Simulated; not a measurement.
# Na3BrO: response at fixed volumes, part 2 of 2

Aim: for Na3BrO, find the volume at zero pressure and see how it responds at chosen volumes.

DFT PBEsol, scalar-relativistic, plane waves, PAW. This is a trial structure built by rule; it need not be a known or stable form of this composition.

### Step 7. Elastic constants at 1.058 V0

Contents of input.yaml:

```yaml
crystal:
  lattice:
    - [4.6168, 0.0, 0.0]
    - [0.0, 4.6168, 0.0]
    - [0.0, 0.0, 4.6168]
  atoms:
    - { symbol: Br, position: [0.0, 0.0, 0.0] }
    - { symbol: O, position: [0.5, 0.5, 0.5] }
    - { symbol: Na, position: [0.5, 0.5, 0.0] }
    - { symbol: Na, position: [0.5, 0.0, 0.5] }
    - { symbol: Na, position: [0.0, 0.5, 0.5] }
basis:
  ecutwfc: 420
kpoints:
  mp_grid: { grid: [6, 6, 6] }
hamiltonian:
  xc: pbesol
scf:
  occupations: { method: fixed }
output:
  forces: true
  stress: true
  eigenvalues: true
elastic:
  mode: relaxed_ion
  stencil: two_point
```

Command:

```console
$ dft run input.yaml --threads 1 --pin off --max-ram 1228MiB --backend cpu --events-out ev --progress --plain --runs-dir out
```

The program printed:

```text
Warning: RAYON_NUM_THREADS=1 ignored (pool sized by the plan → 1); use --threads N
Engine: dft, aarch64-unknown-linux-gnu
Pseudopotentials: kind: paw
Pseudopotential: Br, paw, valence charge 7, recommended cutoff 420 eV (normal), Br.paw
Pseudopotential: O, paw, valence charge 6, recommended cutoff 420 eV (normal), O.paw
Pseudopotential: Na, paw, valence charge 9, recommended cutoff 420 eV (normal), Na.paw
Functional definition: PBEsol
  exchange = pbesol_x
  correlation = pbesol_c
Crystal: 5 atoms, lattice volume = 98.406 Å³
Basis set: ecut = 420 eV, 1935 PW (Γ), exchange–correlation on 64×64×64 points (8 copies of the dense FFT grid, shifted against one another)
Bands: 25, of which v1, the nominal top of the filled ones, is band 20 counted from 1 (19 counted from 0)
Symmetry: 48 space group operations
Space group: Pm-3m (ITA 221), of the structure as read, at distance tolerance 4.6e-5 Å
k-points: 20 of 216
Non-local potential: Br, projectors of the file, l = 0: 2, l = 1: 2, l = 2: 2
Non-local potential: O, projectors of the file, l = 0: 2, l = 1: 2, l = 2: 1
Non-local potential: Na, projectors of the file, l = 0: 3, l = 1: 2, l = 2: 1
PAW form: soft (Blöchl's): semilocal exchange-correlation on the pseudo side does not see the compensation charge
PAW frozen core: Br, regenerated for the run's functional, and the local potential with it (the file was generated under x = pbe(κ = 0.804, μ = 0.2195149727645171), c = pbe(β = 0.06672455060314922))
PAW frozen core: O, regenerated for the run's functional, and the local potential with it (the file was generated under x = pbe(κ = 0.804, μ = 0.2195149727645171), c = pbe(β = 0.06672455060314922))
PAW frozen core: Na, regenerated for the run's functional, and the local potential with it (the file was generated under x = pbe(κ = 0.804, μ = 0.2195149727645171), c = pbe(β = 0.06672455060314922))
PAW one-centre angular grid: Br, 110 points (default); XC on 64 Gauss nodes
PAW one-centre angular grid: O, 110 points (default); XC on 64 Gauss nodes
PAW one-centre angular grid: Na, 110 points (default); XC on 64 Gauss nodes
Initial density: superposition of atomic densities (neutral atoms: chi_scale 0, normalization atom), corrected by the library's trained network
Initial wavefunctions: pseudopotential atomic-orbital guess
Functional: x = pbesol(κ = 0.804, μ = 0.12345679012345678), c = pbesol(β = 0.046)
SCF iter   1: F=—  HF=-7729.286195 eV  |F-HF|=—  |Δ(HF+E_count)|=         —  Δρ=6.20e-3  dr2=2.88e-2  ethr=1.77e-3  ⟨swp⟩=5.1  Hψ=1798  notcnv=0  defer=52
preconditioner: auto → Resta (q_TF=auto, 2.348 Å⁻¹)  ε∞=2.9  [insulator: Δε(μ)=1.723 eV  Ē_g=10.760 eV  n_scr=18 (ndim 8)  ℏωp=15.0 eV  f_vac=0.029  ε∞_Penn≈2.9]
SCF iter   2: F=—  HF=-7729.278897 eV  |F-HF|=—  |Δ(HF+E_count)|=   7.30e-3  Δρ=2.87e-3  dr2=9.99e-3  ethr=7.20e-5  ⟨swp⟩=2.0  Hψ=844  notcnv=0  defer=56
SCF iter   3: F=—  HF=-7729.276925 eV  |F-HF|=—  |Δ(HF+E_count)|=   1.97e-3  Δρ=9.00e-4  dr2=1.10e-3  ethr=2.50e-5  ⟨swp⟩=2.0  Hψ=657  notcnv=0  defer=53
SCF iter   4: F=—  HF=-7729.276640 eV  |F-HF|=—  |Δ(HF+E_count)|=   2.84e-4  Δρ=2.68e-4  dr2=8.00e-5  ethr=2.75e-6  ⟨swp⟩=2.0  Hψ=653  notcnv=0  defer=56
SCF iter   5: F=—  HF=-7729.275924 eV  |F-HF|=—  |Δ(HF+E_count)|=   7.16e-4  Δρ=9.95e-5  dr2=1.45e-5  ethr=2.00e-7  ⟨swp⟩=2.0  Hψ=640  notcnv=0  defer=26
SCF iter   6: F=—  HF=-7729.275920 eV  |F-HF|=—  |Δ(HF+E_count)|=   3.53e-6  Δρ=2.05e-5  dr2=3.71e-7  ethr=3.62e-8  ⟨swp⟩=2.0  Hψ=620  notcnv=0  defer=21
SCF iter   7: F=—  HF=-7729.275921 eV  |F-HF|=—  |Δ(HF+E_count)|=   1.14e-7  Δρ=6.31e-6  dr2=6.75e-8  ethr=9.27e-10  ⟨swp⟩=2.0  Hψ=642  notcnv=0  defer=21
SCF iter   8: F=—  HF=-7729.275920 eV  |F-HF|=—  |Δ(HF+E_count)|=   1.21e-8  Δρ=7.50e-7  dr2=8.50e-10  ethr=1.69e-10  ⟨swp⟩=2.0  Hψ=629  notcnv=0  defer=21
SCF iter   9: F=—  HF=-7729.275920 eV  |F-HF|=—  |Δ(HF+E_count)|=  7.85e-10  Δρ=1.21e-7  dr2=2.55e-11  ethr=2.13e-12  ⟨swp⟩=2.0  Hψ=640  notcnv=0  defer=21
SCF iter  10: F=—  HF=-7729.275920 eV  |F-HF|=—  |Δ(HF+E_count)|=  1.73e-11  Δρ=2.80e-8  dr2=6.32e-13  ethr=6.36e-14 (applied; sched 1.00e-12)  ⟨swp⟩=2.0  Hψ=649  notcnv=0  defer=21
SCF iter  11: F=-7729.275920 eV  HF=-7729.275920 eV  |F-HF|=9.09e-13  |Δ(HF+E_count)|=    0.00e0  Δρ=2.39e-9  dr2=3.36e-15  ethr=1.00e-12  ⟨swp⟩=10.7  Hψ=2555  notcnv=0
SCF 1 converged in 11 iterations: F = -7729.275920 eV  dr2 = 3.36e-15
Crystal: 5 atoms, lattice volume = 98.210 Å³
Symmetry: 16 space group operations
k-points: 40 of 216
Initial density: handed on by an earlier stage of this run
Initial wavefunctions: those handed on with the density
iter 1 solved again at ethr=1.10e-7 eV; its pass at ethr=3.10e-3 eV (dr2=4.41e-5 eV) is discarded
SCF iter   1: F=—  HF=-7729.278324 eV  |F-HF|=—  |Δ(HF+E_count)|=         —  Δρ=1.58e-4  dr2=4.01e-5  ethr=1.10e-7  ⟨swp⟩=2.3  Hψ=4354  notcnv=0  defer=89
preconditioner: auto → Resta (q_TF=auto, 2.349 Å⁻¹)  ε∞=2.9  [insulator: Δε(μ)=1.810 eV  Ē_g=10.822 eV  n_scr=18 (ndim 8)  ℏωp=15.0 eV  f_vac=0.027  ε∞_Penn≈2.9]
SCF iter   2: F=—  HF=-7729.277605 eV  |F-HF|=—  |Δ(HF+E_count)|=   7.19e-4  Δρ=1.23e-4  dr2=1.31e-5  ethr=1.00e-7  ⟨swp⟩=2.0  Hψ=1402  notcnv=0  defer=44
SCF iter   3: F=—  HF=-7729.277608 eV  |F-HF|=—  |Δ(HF+E_count)|=   2.60e-6  Δρ=4.35e-5  dr2=3.61e-6  ethr=3.28e-8  ⟨swp⟩=2.0  Hψ=1240  notcnv=0  defer=40
SCF iter   4: F=—  HF=-7729.277603 eV  |F-HF|=—  |Δ(HF+E_count)|=   4.62e-6  Δρ=2.02e-5  dr2=9.28e-7  ethr=9.03e-9  ⟨swp⟩=1.1  Hψ=966  notcnv=0  defer=40
SCF iter   5: F=—  HF=-7729.277603 eV  |F-HF|=—  |Δ(HF+E_count)|=   2.26e-7  Δρ=4.85e-6  dr2=4.98e-8  ethr=2.32e-9  ⟨swp⟩=2.2  Hψ=1286  notcnv=0  defer=40
SCF iter   6: F=—  HF=-7729.277603 eV  |F-HF|=—  |Δ(HF+E_count)|=   2.16e-9  Δρ=9.39e-7  dr2=1.30e-9  ethr=1.24e-10  ⟨swp⟩=2.0  Hψ=1189  notcnv=0  defer=40
SCF iter   7: F=—  HF=-7729.277603 eV  |F-HF|=—  |Δ(HF+E_count)|=   1.04e-9  Δρ=2.47e-7  dr2=6.44e-11  ethr=3.24e-12  ⟨swp⟩=2.2  Hψ=1539  notcnv=0  defer=40
SCF iter   8: F=—  HF=-7729.277603 eV  |F-HF|=—  |Δ(HF+E_count)|=  5.55e-11  Δρ=7.09e-8  dr2=5.47e-12  ethr=1.61e-13 (applied; sched 1.00e-12)  ⟨swp⟩=2.0  Hψ=1256  notcnv=0  defer=40
SCF iter   9: F=-7729.277603 eV  HF=-7729.277603 eV  |F-HF|=2.73e-12  |Δ(HF+E_count)|=  9.09e-13  Δρ=7.26e-9  dr2=9.50e-14  ethr=1.00e-12  ⟨swp⟩=3.9  Hψ=4061  notcnv=0
SCF 2 converged in 9 iterations: F = -7729.277603 eV  dr2 = 9.50e-14
Crystal: 5 atoms, lattice volume = 98.603 Å³
iter 1 solved again at ethr=7.83e-10 eV; its pass at ethr=3.10e-3 eV (dr2=3.13e-7 eV) is discarded
SCF iter   1: F=—  HF=-7729.274667 eV  |F-HF|=—  |Δ(HF+E_count)|=         —  Δρ=5.92e-5  dr2=3.62e-7  ethr=7.83e-10  ⟨swp⟩=2.4  Hψ=3845  notcnv=0  defer=44
preconditioner: auto → Resta (q_TF=auto, 2.347 Å⁻¹)  ε∞=2.9  [insulator: Δε(μ)=1.795 eV  Ē_g=10.806 eV  n_scr=18 (ndim 8)  ℏωp=15.0 eV  f_vac=0.029  ε∞_Penn≈2.9]
SCF iter   2: F=—  HF=-7729.273986 eV  |F-HF|=—  |Δ(HF+E_count)|=   6.81e-4  Δρ=3.92e-5  dr2=6.44e-7  ethr=7.83e-10  ⟨swp⟩=2.3  Hψ=1779  notcnv=0  defer=44
SCF iter   3: F=—  HF=-7729.273989 eV  |F-HF|=—  |Δ(HF+E_count)|=   3.12e-6  Δρ=2.33e-5  dr2=5.56e-8  ethr=7.83e-10  ⟨swp⟩=2.0  Hψ=1240  notcnv=0  defer=44
SCF iter   4: F=—  HF=-7729.273993 eV  |F-HF|=—  |Δ(HF+E_count)|=   4.75e-6  Δρ=4.25e-6  dr2=1.11e-8  ethr=1.39e-10  ⟨swp⟩=3.0  Hψ=1733  notcnv=0  defer=44
SCF iter   5: F=—  HF=-7729.273993 eV  |F-HF|=—  |Δ(HF+E_count)|=   4.16e-8  Δρ=2.00e-6  dr2=3.24e-9  ethr=2.78e-11  ⟨swp⟩=2.0  Hψ=1074  notcnv=0  defer=44
SCF iter   6: F=—  HF=-7729.273993 eV  |F-HF|=—  |Δ(HF+E_count)|=   1.85e-9  Δρ=6.52e-7  dr2=3.23e-10  ethr=8.09e-12  ⟨swp⟩=2.0  Hψ=1092  notcnv=0  defer=44
SCF iter   7: F=—  HF=-7729.273993 eV  |F-HF|=—  |Δ(HF+E_count)|=  4.46e-11  Δρ=2.38e-7  dr2=4.23e-11  ethr=8.07e-13 (applied; sched 1.00e-12)  ⟨swp⟩=2.0  Hψ=1160  notcnv=0  defer=44
SCF iter   8: F=—  HF=-7729.273993 eV  |F-HF|=—  |Δ(HF+E_count)|=  5.46e-12  Δρ=7.33e-8  dr2=4.06e-12  ethr=1.06e-13 (applied; sched 1.00e-12)  ⟨swp⟩=2.0  Hψ=1168  notcnv=0  defer=44
SCF iter   9: F=—  HF=-7729.273993 eV  |F-HF|=—  |Δ(HF+E_count)|=    0.00e0  Δρ=2.77e-8  dr2=5.74e-13  ethr=1.02e-14 (applied; sched 1.00e-12)  ⟨swp⟩=2.0  Hψ=1152  notcnv=0  defer=44
SCF iter  10: F=-7729.273993 eV  HF=-7729.273993 eV  |F-HF|=9.09e-13  |Δ(HF+E_count)|=    0.00e0  Δρ=4.27e-10  dr2=1.39e-16  ethr=1.00e-12  ⟨swp⟩=2.5  Hψ=3232  notcnv=0
SCF 3 converged in 10 iterations: F = -7729.273993 eV  dr2 = 1.39e-16
Symmetry: 8 space group operations
k-points: 52 of 216
iter 1 solved again at ethr=9.69e-9 eV; its pass at ethr=3.10e-3 eV (dr2=3.88e-6 eV) is discarded
SCF iter   1: F=—  HF=-7729.276548 eV  |F-HF|=—  |Δ(HF+E_count)|=         —  Δρ=5.87e-5  dr2=1.89e-6  ethr=9.69e-9  ⟨swp⟩=3.0  Hψ=5838  notcnv=0  defer=77
preconditioner: auto → Resta (q_TF=auto, 2.348 Å⁻¹)  ε∞=2.9  [insulator: Δε(μ)=1.799 eV  Ē_g=10.814 eV  n_scr=18 (ndim 8)  ℏωp=15.0 eV  f_vac=0.029  ε∞_Penn≈2.9]
SCF iter   2: F=—  HF=-7729.275839 eV  |F-HF|=—  |Δ(HF+E_count)|=   7.09e-4  Δρ=4.06e-5  dr2=1.22e-6  ethr=4.72e-9  ⟨swp⟩=2.0  Hψ=2288  notcnv=0  defer=81
SCF iter   3: F=—  HF=-7729.275840 eV  |F-HF|=—  |Δ(HF+E_count)|=   2.08e-7  Δρ=2.91e-5  dr2=7.76e-7  ethr=3.04e-9  ⟨swp⟩=2.0  Hψ=1612  notcnv=0  defer=81
SCF iter   4: F=—  HF=-7729.275840 eV  |F-HF|=—  |Δ(HF+E_count)|=   6.03e-9  Δρ=1.15e-5  dr2=1.13e-7  ethr=1.94e-9  ⟨swp⟩=2.0  Hψ=1398  notcnv=0  defer=81
SCF iter   5: F=—  HF=-7729.275840 eV  |F-HF|=—  |Δ(HF+E_count)|=   1.51e-8  Δρ=2.36e-6  dr2=3.36e-9  ethr=2.84e-10  ⟨swp⟩=2.0  Hψ=1612  notcnv=0  defer=81
SCF iter   6: F=—  HF=-7729.275840 eV  |F-HF|=—  |Δ(HF+E_count)|=   2.15e-9  Δρ=1.16e-6  dr2=1.20e-9  ethr=8.40e-12  ⟨swp⟩=2.0  Hψ=1613  notcnv=0  defer=81
SCF iter   7: F=—  HF=-7729.275840 eV  |F-HF|=—  |Δ(HF+E_count)|=  1.62e-10  Δρ=3.66e-7  dr2=1.11e-10  ethr=2.99e-12  ⟨swp⟩=2.0  Hψ=1408  notcnv=0  defer=81
SCF iter   8: F=—  HF=-7729.275840 eV  |F-HF|=—  |Δ(HF+E_count)|=  1.46e-11  Δρ=1.22e-7  dr2=1.13e-11  ethr=2.77e-13 (applied; sched 1.00e-12)  ⟨swp⟩=2.0  Hψ=1576  notcnv=0  defer=81
SCF iter   9: F=—  HF=-7729.275840 eV  |F-HF|=—  |Δ(HF+E_count)|=  3.64e-12  Δρ=4.43e-8  dr2=1.47e-12  ethr=2.82e-14 (applied; sched 1.00e-12)  ⟨swp⟩=2.0  Hψ=1440  notcnv=0  defer=81
SCF iter  10: F=-7729.275840 eV  HF=-7729.275840 eV  |F-HF|=0.00e0  |Δ(HF+E_count)|=    0.00e0  Δρ=1.07e-9  dr2=1.22e-15  ethr=1.00e-12  ⟨swp⟩=3.0  Hψ=4352  notcnv=0
SCF 4 converged in 10 iterations: F = -7729.275840 eV  dr2 = 1.22e-15
iter 1 solved again at ethr=6.04e-10 eV; its pass at ethr=3.10e-3 eV (dr2=2.42e-7 eV) is discarded
SCF iter   1: F=—  HF=-7729.276528 eV  |F-HF|=—  |Δ(HF+E_count)|=         —  Δρ=4.74e-5  dr2=2.57e-7  ethr=6.04e-10  ⟨swp⟩=1.8  Hψ=4805  notcnv=0  defer=57
preconditioner: auto → Resta (q_TF=auto, 2.348 Å⁻¹)  ε∞=2.9  [insulator: Δε(μ)=1.799 eV  Ē_g=10.813 eV  n_scr=18 (ndim 8)  ℏωp=15.0 eV  f_vac=0.029  ε∞_Penn≈2.9]
SCF iter   2: F=—  HF=-7729.275835 eV  |F-HF|=—  |Δ(HF+E_count)|=   6.93e-4  Δρ=3.36e-5  dr2=5.46e-7  ethr=6.04e-10  ⟨swp⟩=2.5  Hψ=2326  notcnv=0  defer=57
SCF iter   3: F=—  HF=-7729.275836 eV  |F-HF|=—  |Δ(HF+E_count)|=   1.91e-6  Δρ=1.95e-5  dr2=5.74e-8  ethr=6.04e-10  ⟨swp⟩=2.0  Hψ=1612  notcnv=0  defer=57
SCF iter   4: F=—  HF=-7729.275840 eV  |F-HF|=—  |Δ(HF+E_count)|=   3.16e-6  Δρ=3.40e-6  dr2=4.68e-9  ethr=1.43e-10  ⟨swp⟩=3.0  Hψ=2075  notcnv=0  defer=57
SCF iter   5: F=—  HF=-7729.275840 eV  |F-HF|=—  |Δ(HF+E_count)|=   5.74e-8  Δρ=1.44e-6  dr2=1.65e-9  ethr=1.17e-11  ⟨swp⟩=2.6  Hψ=2286  notcnv=0  defer=57
SCF iter   6: F=—  HF=-7729.275840 eV  |F-HF|=—  |Δ(HF+E_count)|=   1.44e-9  Δρ=4.09e-7  dr2=1.24e-10  ethr=4.12e-12  ⟨swp⟩=2.0  Hψ=1416  notcnv=0  defer=57
SCF iter   7: F=—  HF=-7729.275840 eV  |F-HF|=—  |Δ(HF+E_count)|=  1.91e-11  Δρ=1.43e-7  dr2=1.51e-11  ethr=3.09e-13 (applied; sched 1.00e-12)  ⟨swp⟩=2.0  Hψ=1568  notcnv=0  defer=57
SCF iter   8: F=—  HF=-7729.275840 eV  |F-HF|=—  |Δ(HF+E_count)|=  4.55e-12  Δρ=5.01e-8  dr2=1.89e-12  ethr=3.77e-14 (applied; sched 1.00e-12)  ⟨swp⟩=2.0  Hψ=1444  notcnv=0  defer=57
SCF iter   9: F=—  HF=-7729.275840 eV  |F-HF|=—  |Δ(HF+E_count)|=  1.82e-12  Δρ=2.08e-8  dr2=3.24e-13  ethr=4.73e-15 (applied; sched 1.00e-12)  ⟨swp⟩=2.0  Hψ=1432  notcnv=0  defer=57
SCF iter  10: F=-7729.275840 eV  HF=-7729.275840 eV  |F-HF|=9.09e-13  |Δ(HF+E_count)|=  9.09e-13  Δρ=2.92e-10  dr2=6.43e-17  ethr=1.00e-12  ⟨swp⟩=4.1  Hψ=3841  notcnv=0
SCF 5 converged in 10 iterations: F = -7729.275840 eV  dr2 = 6.43e-17
SCF converged after 11 iterations
Free energy (F): -7729.275920 eV
Harris-Foulkes:  -7729.275920 eV  (|F-HF|=9.09e-13)
Internal energy: -7729.275920 eV  (E = F + TS)
E sigma→0 (E₀):  -7729.275920 eV
Fermi energy:    3.153799 eV
--- Per-component energies (eV) ---
  E_band       = -648.463331
  E_kinetic    = 670.543321
  E_local      = -4548.332527  (includes V_loc(G=0)·N_el)
  E_nonlocal   = 466.804709
  E_hartree    = 1636.980492
  E_xc         = -451.139332
  E_vxc        = -348.348585  (∫ρ·V_xc dr)
  E_paw        = -3114.710324  (= ΣΔE_a)
  E_vpaw       = -163.093544  (= ΣTr[D̂ρ^β])
  E_aug_tail   = 0.002310  (compensation charges beyond the density's cutoff)
  E_ewald      = -2389.716210
  E_core_change = 0.291640  (= ΣΔE_core)
  E_smearing   = -0.000000  (= −TS)
  E_closure    = -0.000000  (closes the sum)
  Σ components = -7729.275920   (vs F -7729.275920, Δ=0.00e0)
--- Forces (eV/Å), atoms counted from 1 ---
  atom   1  Br    -0.00000000     0.00000000    -0.00000000
  atom   2  O      0.00000000    -0.00000000    -0.00000000
  atom   3  Na     0.00000000    -0.00000000     0.00000000
  atom   4  Na     0.00000000    -0.00000000     0.00000000
  atom   5  Na     0.00000000     0.00000000     0.00000000
  max |Σ_I F_I| component: 1.32e-28 eV/Å
--- Stress (GPa, compression-positive) ---
       -1.483125      -0.000000       0.000000
       -0.000000      -1.483125       0.000000
        0.000000       0.000000      -1.483125
  P = ⅓ Tr σ = -1.4831 GPa (-14.831 kbar)
--- Band table (eV; the first three rows and the last of 20) ---
  k-point 0: bands = ["-46.8542", "-46.8413", "-46.8413", "-19.0277", "-19.0277", "-19.0277", "-18.9990", "-18.9990", "-18.9990", "-18.8002", "-18.8002", "-18.8002", "-11.4908", "-11.1034", "0.5211", "0.5211", "0.5211", "3.1538", "3.1538", "3.1538", "4.9548", "8.0130", "8.0130", "12.0942", "12.0942"]
  k-point 1: bands = ["-46.8535", "-46.8421", "-46.8413", "-19.0264", "-19.0251", "-19.0251", "-19.0002", "-19.0002", "-18.9995", "-18.8078", "-18.8014", "-18.8014", "-11.4631", "-11.0993", "0.3037", "0.5480", "0.5480", "2.8955", "3.1180", "3.1180", "5.5076", "8.1439", "8.3736", "11.5740", "11.5740"]
  k-point 2: bands = ["-46.8515", "-46.8440", "-46.8413", "-19.0234", "-19.0188", "-19.0188", "-19.0037", "-19.0037", "-19.0005", "-18.8236", "-18.8039", "-18.8039", "-11.4044", "-11.0940", "-0.0725", "0.6046", "0.6046", "2.5439", "3.0427", "3.0427", "6.5444", "8.4520", "8.8499", "11.0007", "11.0007"]
  k-point 19: bands = ["-46.8455", "-46.8455", "-46.8455", "-19.0508", "-19.0508", "-19.0508", "-18.9686", "-18.9686", "-18.9686", "-18.9663", "-18.7617", "-18.7617", "-11.3106", "-10.9312", "0.0574", "0.0574", "0.0574", "2.5100", "2.5100", "2.5100", "9.0277", "9.0277", "9.0277", "10.7066", "10.7066"]
--- Elastic constants: 2 strain directions × 2 members + reference (group order 48) ---
  dense FFT box of the reference and of every strained cell: 32×32×32
  strains applied: 11, 23; error gains: componentwise 1.00 (the most a stress slope's error grows in a printed constant), spectral 1.73 (1 for all six strains in a standard setting)
  C = ∂σ_k/∂η_j (tension-positive GPa; Voigt order 11 22 33 23 13 12):
        55.899     12.771     12.771     -0.000     -0.000     -0.000
        12.771     55.899     12.771     -0.000     -0.000     -0.000
        12.771     12.771     55.899     -0.000     -0.000     -0.000
        -0.000     -0.000      0.000     20.087     -0.000      0.000
         0.000      0.000     -0.000      0.000     20.087     -0.000
        -0.000     -0.000     -0.000      0.000      0.000     20.087
  reference stress σ⁰ (GPa):      1.483      1.483      1.483     -0.000     -0.000      0.000
  C* (energy form; C + prestress term) asymmetry max|C*_kj − C*_jk| = 3.553e-15 GPa — a small one proves nothing (zero by symmetry where the batch's group is 432, −43m or m−3m); a large one is finite-difference/SCF noise where every solve meets its electron count
  moduli (Voigt/Reuss/Hill, GPa): K = 27.15/27.15/27.15   G = 20.68/20.65/20.67   E = 49.45   ν = 0.196
  mechanically stable: yes (min eigenvalue of sym C = 20.09 GPa)
  strain η (Voigt 11):  stress-route row diagonal C_11 = 55.90 GPa, energy-path curvature d²(F+E_count+ΔE)/dδ²/Ω₀ = 56.13 GPa
         δ    σ_11 (GPa)             F (eV)   n_scf  n_hpsi   n_pw
    -2.000e-3       1.3701       -7729.2776027       9   17853   1940   relax 0 steps, max|allowed force component| 2.45e-29 eV/Å
     2.000e-3       1.5937       -7729.2739935      10   18037   1956   relax 0 steps, max|allowed force component| 5.38e-29 eV/Å
  strain η (Voigt 23):  stress-route row diagonal C_44 = 20.09 GPa, energy-path curvature d²(F+E_count+ΔE)/dδ²/Ω₀ = 19.66 GPa
         δ    σ_23 (GPa)             F (eV)   n_scf  n_hpsi   n_pw
    -2.000e-3      -0.0402       -7729.2758396      10   23865   1944   relax 0 steps, max|allowed force component| 7.89e-30 eV/Å
     2.000e-3       0.0402       -7729.2758396      10   23533   1944   relax 0 steps, max|allowed force component| 2.40e-29 eV/Å
```

Wall time 48 s (1 thread of an Arm CPU, shared host); peak memory 0.41 GiB.

The cell stands under -1.5 GPa, so these are stress–strain coefficients at that pressure.

Derived from the tensor and the density, 2.782 g/cm³, with v_l = √((B+4G/3)/ρ), v_t = √(G/ρ), v_m = [(2/v_t³+1/v_l³)/3]^(−1/3) and Θ = (ħ/k_B)·v_m·(6π²n/V)^(1/3):

| quantity | value |
| --- | --- |
| bulk modulus B | 27.1 GPa |
| shear modulus G | 20.7 GPa |
| B/G | 1.31 |
| universal anisotropy index | 0.01 |
| sound speeds v_l, v_t | 4434, 2725 m/s |
| Debye temperature Θ | 332 K |

### Step 8. What came out

The summary covers parts 1 to 2.

```
                                                                                    quantity                     value
                                        reference volume V0, last point of the coarse search  18.60 Å³/atom at 0.3 GPa
                                                                   pressure, gap at 1.058 V0         -1.5 GPa, 1.80 eV
                                                     C11, C12, C44 (relaxed-ion at 1.058 V0)            56, 13, 20 GPa
                                                    B, G, E (Hill) (relaxed-ion at 1.058 V0)            27, 21, 49 GPa
                                                     Poisson ratio (relaxed-ion at 1.058 V0)                      0.20
                                                               Debye temperature at 1.058 V0                     332 K
step 6, run with occupations.method tetrahedron_uncorrected, width left out (against step 5)              0.0 meV/atom
```

What this shows: The tensor at 1.058 V0 is positive definite (least eigenvalue 20 GPa), so the crystal resists every homogeneous strain. By Pugh's rule of thumb B/G = 1.31 (under 1.75) points to a brittle solid; the elastic response is close to isotropic.

These are semilocal Kohn-Sham gaps, which aren't the measured quantity. Such gaps usually fall short of the measured ones.
